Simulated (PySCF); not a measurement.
# SrC (triplet): changing the method

Aim: see what other levels and later steps give for SrC (triplet).

Method: method and basis as typed in the scripts; program: PySCF 2.14.0.

6 further runs of the same task are left out: 6 that didn't finish.

**1. The system as given**

SrC (triplet): 2 atoms, charge 0, spin multiplicity 3.

Bond lengths: Sr1–C2 2.178 Å.

**2. The run that the others are compared with**

File input.py:

```python
from pyscf import gto, dft

mol = gto.M(
    atom='Sr 0 0 0; C 0 0 2.178',
    basis='crenbl',
    ecp={'Sr': 'crenbl', 'C': 'crenbl'},
    charge=0,
    spin=2,
    symmetry=True,
    verbose=3,
)
mf = dft.UKS(mol, xc='hcth407')
mf.kernel()
mf.mulliken_pop()
mf.dip_moment()
print('orbital energies (hartree):', [e[max(0, n-3):n+3].round(4) for e, n in zip(mf.mo_energy, mol.nelec)])
```

The run is started by

```
> python input.py
```

Its log is not repeated here.

Base result: E(SCF) = -36.235732 Eh, ⟨S²⟩ = 2.659, μ = 3.34 D.

⟨S²⟩ = 2.66 against 2.00 for a pure state: the determinant is spin-contaminated. The bond length is a typed value, not an optimised one. The triplet is typed in the script; nothing here shows that it is the ground state.

**3. Hse06**

Run 1 changes functional: hcth407 → hse06.

input.py, as its differences from that of step 2:

```diff
@@ -11,3 +11,3 @@
 )
-mf = dft.UKS(mol, xc='hcth407')
+mf = dft.UKS(mol, xc='hse06')
 mf.kernel()
```

The run is started by

```
> python input.py
```

The program printed:

```text
converged SCF energy = -36.0376899515834  <S^2> = 2.8185805  2S+1 = 3.5034729
 ** Mulliken pop       alpha | beta **
pop of  0 Sr 4s       -0.78121 | -0.80607
pop of  0 Sr 5s        1.07921 | 1.10957
pop of  0 Sr 6s        0.70276 | 0.69405
pop of  0 Sr 7s        0.08740 | 0.54823
pop of  0 Sr 8s        0.00126 | 0.28847
pop of  0 Sr 4px      -0.03763 | -0.03675
pop of  0 Sr 4py      -0.03763 | -0.03675
pop of  0 Sr 4pz      -0.03851 | -0.03852
pop of  0 Sr 5px       0.58103 | 0.56937
pop of  0 Sr 5py       0.58103 | 0.56937
pop of  0 Sr 5pz       0.58998 | 0.59019
pop of  0 Sr 6px       0.44863 | 0.45432
pop of  0 Sr 6py       0.44863 | 0.45432
pop of  0 Sr 6pz       0.44158 | 0.44168
pop of  0 Sr 7px       0.03528 | 0.01499
pop of  0 Sr 7py       0.03528 | 0.01499
pop of  0 Sr 7pz      -0.00352 | 0.09258
pop of  0 Sr 8px       0.00458 | -0.00172
pop of  0 Sr 8py       0.00458 | -0.00172
pop of  0 Sr 8pz       0.00467 | 0.05484
pop of  1 C 2s       -0.02988 | -0.02664
pop of  1 C 3s        0.51069 | 0.43062
pop of  1 C 4s        0.40096 | 0.40716
pop of  1 C 5s        0.13878 | 0.18557
pop of  1 C 2px       0.01380 | 0.00000
pop of  1 C 2py       0.01380 | 0.00000
pop of  1 C 2pz       0.01442 | 0.00059
pop of  1 C 3px       0.15572 | 0.00002
pop of  1 C 3py       0.15572 | 0.00002
pop of  1 C 3pz       0.15615 | 0.00633
pop of  1 C 4px       0.40227 | 0.00025
pop of  1 C 4py       0.40227 | 0.00025
pop of  1 C 4pz       0.42450 | 0.02482
pop of  1 C 5px       0.39633 | -0.00048
pop of  1 C 5py       0.39633 | -0.00048
pop of  1 C 5pz       0.30075 | -0.00348
In total             8.00000 | 6.00000
 ** Mulliken atomic charges   ( Nelec_alpha | Nelec_beta ) **
charge of  0Sr =      0.87715  (     4.14741      4.97543 )
charge of  1C =     -0.87715  (     3.85259      1.02457 )
Dipole moment(X, Y, Z, Debye):  0.00000,  0.00000, -3.66416
orbital energies (hartree): [array([-0.1981, -0.1981, -0.1897, -0.09  , -0.0212, -0.0212]), array([-0.9149, -0.3739, -0.1411, -0.0584, -0.0584, -0.0161])]
```

Run time: 4.5 s. Hardware: 1 thread, shared host.

Result: E(SCF) = -36.037690 Eh, ⟨S²⟩ = 2.819, μ = 3.66 D.

⟨S²⟩ = 2.82 against 2.00 for a pure state: the determinant is spin-contaminated.

**4. R2scan**

Run 2 changes functional: hcth407 → r2scan.

input.py, as its differences from that of step 2:

```diff
@@ -11,3 +11,3 @@
 )
-mf = dft.UKS(mol, xc='hcth407')
+mf = dft.UKS(mol, xc='r2scan')
 mf.kernel()
```

The run is started by

```
> python input.py
```

The program printed:

```text
converged SCF energy = -36.0567195598884  <S^2> = 2.8366279  2S+1 = 3.5137603
 ** Mulliken pop       alpha | beta **
pop of  0 Sr 4s       -0.78006 | -0.80543
pop of  0 Sr 5s        1.07840 | 1.10954
pop of  0 Sr 6s        0.70269 | 0.69274
pop of  0 Sr 7s        0.06101 | 0.53297
pop of  0 Sr 8s        0.00752 | 0.30772
pop of  0 Sr 4px      -0.03778 | -0.03713
pop of  0 Sr 4py      -0.03778 | -0.03713
pop of  0 Sr 4pz      -0.03881 | -0.03900
pop of  0 Sr 5px       0.58200 | 0.57416
pop of  0 Sr 5py       0.58200 | 0.57416
pop of  0 Sr 5pz       0.59346 | 0.59660
pop of  0 Sr 6px       0.44819 | 0.44900
pop of  0 Sr 6py       0.44819 | 0.44900
pop of  0 Sr 6pz       0.43789 | 0.43395
pop of  0 Sr 7px       0.03460 | 0.01602
pop of  0 Sr 7py       0.03460 | 0.01602
pop of  0 Sr 7pz      -0.00228 | 0.09806
pop of  0 Sr 8px       0.00620 | -0.00175
pop of  0 Sr 8py       0.00620 | -0.00175
pop of  0 Sr 8pz       0.00446 | 0.05470
pop of  1 C 2s       -0.03045 | -0.02633
pop of  1 C 3s        0.53008 | 0.42136
pop of  1 C 4s        0.36755 | 0.42282
pop of  1 C 5s        0.15621 | 0.17651
pop of  1 C 2px       0.01311 | 0.00000
pop of  1 C 2py       0.01311 | 0.00000
pop of  1 C 2pz       0.01415 | 0.00054
pop of  1 C 3px       0.15430 | 0.00002
pop of  1 C 3py       0.15430 | 0.00002
pop of  1 C 3pz       0.15954 | 0.00575
pop of  1 C 4px       0.40211 | 0.00029
pop of  1 C 4py       0.40211 | 0.00029
pop of  1 C 4pz       0.43415 | 0.02489
pop of  1 C 5px       0.39728 | -0.00061
pop of  1 C 5py       0.39728 | -0.00061
pop of  1 C 5pz       0.30448 | -0.00740
In total             8.00000 | 6.00000
 ** Mulliken atomic charges   ( Nelec_alpha | Nelec_beta ) **
charge of  0Sr =      0.88686  (     4.13069      4.98245 )
charge of  1C =     -0.88686  (     3.86931      1.01755 )
Dipole moment(X, Y, Z, Debye):  0.00000,  0.00000, -3.61653
orbital energies (hartree): [array([-0.1768, -0.1768, -0.168 , -0.0841, -0.0208, -0.0208]), array([-0.8865, -0.3462, -0.1366, -0.0591, -0.0591, -0.0107])]
```

It took 4.4 s on 1 thread, shared host.

Result: E(SCF) = -36.056720 Eh, ⟨S²⟩ = 2.837, μ = 3.62 D.

⟨S²⟩ = 2.84 against 2.00 for a pure state: the determinant is spin-contaminated.

**5. Polarisability**

Run 3 changes step after the SCF: analyze → polarizability.

input.py, as its differences from that of step 2:

```diff
@@ -1,2 +1,3 @@
 from pyscf import gto, dft
+from pyscf.prop.polarizability import uhf as pol
 
@@ -13,3 +14,4 @@
 mf.kernel()
-mf.mulliken_pop()
+print('polarizability (a.u.)')
+print(pol.Polarizability(mf).polarizability().round(4))
 mf.dip_moment()
```

The run is started by

```
> python input.py
```

The program printed:

```text
converged SCF energy = -36.2357323861558  <S^2> = 2.6594192  2S+1 = 3.4114039
polarizability (a.u.)
[[143.5595   0.      -0.    ]
 [  0.     143.5595  -0.    ]
 [ -0.      -0.     126.352 ]]
Dipole moment(X, Y, Z, Debye):  0.00000,  0.00000, -3.34151
orbital energies (hartree): [array([-0.1778, -0.1778, -0.1744, -0.1228, -0.0636, -0.0636]), array([-0.8733, -0.3506, -0.1341, -0.0875, -0.0875, -0.0594])]
```

It took 6.1 s on 1 thread, shared host.

Outcome: E(SCF) = -36.235732 Eh (no change), ⟨S²⟩ = 2.659, μ = 3.34 D, α(xx, yy, zz) = 143.6, 143.6, 126.4 bohr³.

**6. Comparison**

| run | E(SCF) (hartree) | from base (eV) | SCF dipole (D) | after the SCF |
| --- | --- | --- | --- | --- |
| base | -36.235732 | 0 | 3.34 | n/a |
| hse06 | -36.037690 | not comparable | 3.66 | n/a |
| r2scan | -36.056720 | not comparable | 3.62 | n/a |
| polarisability | -36.235732 | 0.0000 | 3.34 | mean α 137.8 bohr³ |

Wall time on 1 thread, shared host, start-up included: base 3.8 s; hse06 4.5 s; r2scan 4.4 s; polarisability 6.1 s.

What this shows: Total energies of different functionals can't be compared with each other; differences within one functional can.
